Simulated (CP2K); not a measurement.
# CH3NSSi (SMILES N#CS[SiH3]) at MNDOD

Aim: the energy change on altering one bond length of CH3NSSi at MNDOD, from 2 runs. 

The calculation is run with CP2K 2026.2.

4 further runs of the same task are left out: 2 that didn't finish, 2 set aside as unsound or not needed.

## 1. The structure to begin with

The species is CH3NSSi (7 atoms), meant as a singlet with charge 0. SMILES: `N#CS[SiH3]`. The coordinates come from a GFN2-xTB relaxation.

Bond lengths: N1–C2 1.147 Å, C2–S3 1.667 Å, S3–Si4 2.181 Å, Si4–H5 1.455 Å, Si4–H6 1.453 Å, Si4–H7 1.456 Å. Angles: N1–C2–S3 179.6°, C2–S3–Si4 96.1°, S3–Si4–H5 106.4°, S3–Si4–H6 100.2°, S3–Si4–H7 106.6°, H5–Si4–H6 114.4°, H5–Si4–H7 113.2°, H6–Si4–H7 114.5°.

## 2. Energy and forces at MNDOD

Contents of molecule.pdb:

```
HETATM    1 N    MOL A   1       0.984  -2.419   0.757  1.00  0.00           N
HETATM    2 C    MOL A   1       0.856  -1.298   0.961  1.00  0.00           C
HETATM    3 S    MOL A   1       0.679   0.332   1.264  1.00  0.00           S
HETATM    4 Si   MOL A   1      -0.484   0.777  -0.527  1.00  0.00          SI
HETATM    5 H    MOL A   1      -1.699  -0.018  -0.436  1.00  0.00           H
HETATM    6 H    MOL A   1      -0.687   2.205  -0.353  1.00  0.00           H
HETATM    7 H    MOL A   1       0.351   0.421  -1.665  1.00  0.00           H
END
```

Contents of run.inp:

```
&GLOBAL
  PROJECT_NAME run
  RUN_TYPE ENERGY_FORCE
  PRINT_LEVEL MEDIUM
&END GLOBAL

&FORCE_EVAL
  METHOD QS
  &DFT
    # Quickstep
    &QS
      METHOD MNDOD
      EPS_DEFAULT 1.0E-10
      &SE
        &COULOMB
          CUTOFF [angstrom] 50
          RC_RANGE [angstrom] 0
        &END COULOMB
        &EXCHANGE
          CUTOFF [angstrom] 50
          RC_RANGE [angstrom] 0
        &END EXCHANGE
      &END SE
    &END QS
    &POISSON
      PERIODIC NONE
      POISSON_SOLVER ANALYTIC
    &END POISSON
    &SCF
      SCF_GUESS ATOMIC
      EPS_SCF 1.0E-06
      MAX_SCF 30
      &OT
        MINIMIZER CG
        PRECONDITIONER FULL_ALL
      &END OT
      &OUTER_SCF
        EPS_SCF 1.0E-06
        MAX_SCF 8
      &END OUTER_SCF
    &END SCF
    # extra output
    &PRINT
      &MOMENTS
        PERIODIC F
        REFERENCE COM
        MAX_MOMENT 1
      &END MOMENTS
      &MO_CUBES
        NLUMO 1
        NHOMO -1
        WRITE_CUBE F
      &END MO_CUBES
      &HIRSHFELD OFF
      &END HIRSHFELD
    &END PRINT
  &END DFT
  # atoms, cell and kinds
  &SUBSYS
    &CELL
      ABC 12.7 14.6 12.9
      PERIODIC NONE
    &END CELL
    &TOPOLOGY
      COORD_FILE_NAME molecule.pdb
      COORD_FILE_FORMAT PDB
      CONN_FILE_FORMAT OFF
      &CENTER_COORDINATES
      &END CENTER_COORDINATES
    &END TOPOLOGY
  &END SUBSYS
  &PRINT
    &FORCES ON
    &END FORCES
  &END PRINT
&END FORCE_EVAL
```

The run is started by

```console
OMP_NUM_THREADS=1 cp2k.psmp -i run.inp -o run.out
```

Log:

```text
CP2K| version string:                                       CP2K version 2026.2
[...]
 GLOBAL| Method name                                                        CP2K
[...]
 GLOBAL| Run type                                                   ENERGY_FORCE
[...]
                             - Atoms:                                          7
[...]
                             - Spherical basis functions:                     29
[...]
 Number of electrons:                                                         22
[...]
     1 OT CG       0.15E+00    0.0     0.27056113       -19.4767030749 -1.95E+01
[...]
     9 OT CG       0.39E+00    0.0     0.00000035       -23.9396763679 -1.24E-10
  *** SCF run converged in     9 steps ***
  Core-core repulsion energy [eV]:                           1105.35394911672415
  Core Hamiltonian energy [eV]:                             -1017.10691822745684
  Two-electron integral energy [eV]:                        -1479.35750787391225
  Electronic energy [eV]:                                   -1756.78567216441320
  Total energy [eV]:                                         -651.43172304768882
  Atomic reference energy [eV]:                               652.94447804684239
  Heat of formation [kcal/mol]:                                34.88496177985381
[...]
 SE_DIPOLE| Moment [Debye]          0.90967888      -1.98093291       0.80318232
 SE_DIPOLE| Derivative [a.u.]       0.00000000       0.00000000       0.00000000
 *** WARNING in qs_scf_post_se.F:140 :: Printing of MO cube files not ***
 *** implemented for Semi-Empirical method.                           ***
 ENERGY| Total FORCE_EVAL ( QS ) energy [hartree]            -23.939676367872238
 FORCES| Atomic forces [hartree/bohr]
 FORCES|   Atom     x               y               z               |f|
 FORCES|      1  8.25478613E-03 -6.11871218E-02 -8.69980721E-03   6.23513594E-02
 FORCES|      2 -1.64481611E-03  3.14211996E-02  8.67591749E-03   3.26384551E-02
 FORCES|      3 -1.44184123E-02  2.49299221E-02 -1.50912482E-02   3.25136495E-02
 FORCES|      4  1.17357864E-02  2.54812128E-03  2.05726063E-02   2.38212874E-02
 FORCES|      5  1.25268295E-02  1.15904266E-02 -6.20255846E-03   1.81585015E-02
 FORCES|      6 -2.26363195E-03 -1.53007694E-02 -9.40418537E-03   1.81018307E-02
 FORCES|      7 -1.41905416E-02  5.99822167E-03  1.01492754E-02   1.84487920E-02
 FORCES| Sum     3.05311332E-16 -1.19348975E-15 -5.13478149E-16
 FORCES| Total atomic force                                       1.33465074E-15
[...]
```

It took 0.71 s on 1 thread of Arm Neoverse V1, shared host.

## 3. The distorted shape at the same level

Contents of molecule.pdb:

```
HETATM    1 N    MOL A   1       0.964  -2.276   0.774  1.00  0.00           N
HETATM    2 C    MOL A   1       0.836  -1.155   0.979  1.00  0.00           C
HETATM    3 S    MOL A   1       0.658   0.475   1.282  1.00  0.00           S
HETATM    4 Si   MOL A   1      -0.504   0.920  -0.510  1.00  0.00          SI
HETATM    5 H    MOL A   1      -1.719   0.125  -0.419  1.00  0.00           H
HETATM    6 H    MOL A   1      -0.687   2.205  -0.353  1.00  0.00           H
HETATM    7 H    MOL A   1       0.330   0.564  -1.648  1.00  0.00           H
END
```

Contents of molecule.inp:

```
&GLOBAL
    PROJECT_NAME molecule
    RUN_TYPE ENERGY_FORCE
    PRINT_LEVEL MEDIUM
&END

&FORCE_EVAL
    METHOD Quickstep
    &DFT
        &QS
            METHOD MNDOD
            EPS_DEFAULT 1.0E-10
            &SE
                &COULOMB
                    CUTOFF [angstrom] 50
                    RC_RANGE [angstrom] 0
                &END
                &EXCHANGE
                    CUTOFF [angstrom] 50
                    RC_RANGE [angstrom] 0
                &END
            &END
        &END
        &POISSON
            PERIODIC NONE
            POISSON_SOLVER ANALYTIC
        &END
        &SCF
            SCF_GUESS ATOMIC
            EPS_SCF 1.0E-06
            MAX_SCF 30
            &OT
                MINIMIZER CG
                PRECONDITIONER FULL_ALL
            &END
            &OUTER_SCF
                EPS_SCF 1.0E-06
                MAX_SCF 8
            &END
        &END
        &PRINT
            &MOMENTS
                PERIODIC F
                REFERENCE COM
                MAX_MOMENT 1
            &END
            &MO_CUBES
                NLUMO 1
                NHOMO -1
                WRITE_CUBE F
            &END
            &HIRSHFELD OFF
            &END
        &END
    &END
    &SUBSYS
        &CELL
            ABC 12.7 14.5 12.9
            PERIODIC NONE
        &END
        &TOPOLOGY
            COORD_FILE_NAME molecule.pdb
            COORD_FILE_FORMAT PDB
            CONN_FILE_FORMAT OFF
            &CENTER_COORDINATES
            &END
        &END
    &END
    &PRINT
        &FORCES ON
        &END
    &END
&END
```

The run is started by

```console
OMP_NUM_THREADS=1 cp2k.psmp -i molecule.inp -o molecule.out
```

Log:

```text
CP2K| version string:                                       CP2K version 2026.2
[...]
 GLOBAL| Method name                                                        CP2K
[...]
 GLOBAL| Run type                                                   ENERGY_FORCE
[...]
                             - Atoms:                                          7
[...]
                             - Spherical basis functions:                     29
[...]
 Number of electrons:                                                         22
[...]
     1 OT CG       0.15E+00    0.0     0.27219144       -19.4214710734 -1.94E+01
[...]
     9 OT CG       0.39E+00    0.0     0.00000036       -23.9358206227 -1.22E-10
  *** SCF run converged in     9 steps ***
  Core-core repulsion energy [eV]:                           1110.53786281778503
  Core Hamiltonian energy [eV]:                             -1017.50005936619107
  Two-electron integral energy [eV]:                        -1488.72921267420611
  Electronic energy [eV]:                                   -1761.86466570329412
  Total energy [eV]:                                         -651.32680288550910
  Atomic reference energy [eV]:                               652.94447804684239
  Heat of formation [kcal/mol]:                                37.30447839002760
[...]
 SE_DIPOLE| Moment [Debye]          0.96623478      -2.20111247       0.82585195
 SE_DIPOLE| Derivative [a.u.]       0.00000000       0.00000000       0.00000000
 *** WARNING in qs_scf_post_se.F:140 :: Printing of MO cube files not ***
 *** implemented for Semi-Empirical method.                           ***
 ENERGY| Total FORCE_EVAL ( QS ) energy [hartree]            -23.935820622690940
 FORCES| Atomic forces [hartree/bohr]
 FORCES|   Atom     x               y               z               |f|
 FORCES|      1  8.18694538E-03 -6.05376447E-02 -8.62992991E-03   6.16952850E-02
 FORCES|      2 -1.39906609E-03  3.08274679E-02  8.91629544E-03   3.21214957E-02
 FORCES|      3 -1.32708211E-02  2.30170444E-02 -1.39512507E-02   3.00089390E-02
 FORCES|      4  1.97715682E-02 -5.70022142E-02  1.30851414E-02   6.17364419E-02
 FORCES|      5  1.27123614E-02  1.03248996E-02 -6.22223857E-03   1.75192448E-02
 FORCES|      6 -1.22507232E-02  4.86350698E-02 -3.17412129E-03   5.02546046E-02
 FORCES|      7 -1.37502646E-02  4.73537720E-03  9.97610365E-03   1.76356519E-02
 FORCES| Sum    -1.66533454E-16  2.08166817E-16  1.38777878E-17
 FORCES| Total atomic force                                       2.66944578E-16
[...]
```

Wall time 0.73 s (1 thread of Arm Neoverse V1, shared host).

## 4. Results

Level: MNDOD.

| quantity | value |
| --- | --- |
| first shape: total energy | -23.93968 Eh |
| first shape: dipole moment | 2.32 D |
| first shape: heat of formation at this unrelaxed shape | 34.9 kcal/mol |
| first shape: largest force on an atom | 3.206 eV/Å |
| distorted shape: total energy | -23.93582 Eh |
| distorted shape: dipole moment | 2.54 D |
| distorted shape: heat of formation at this unrelaxed shape | 37.3 kcal/mol |
| distorted shape: largest force on an atom | 3.175 eV/Å |
| energy change with the Si4–H6 bond shortened from 1.453 to 1.307 Å | 0.105 eV |

In words: With the Si4–H6 bond shortened from 1.453 to 1.307 Å the energy rises by 0.10 eV (10.1 kJ/mol). The first shape isn't relaxed at this level, so the change isn't measured from a minimum. The largest force (first shape) is 3.21 eV/Å: the shape isn't a stationary point for this species at this level.
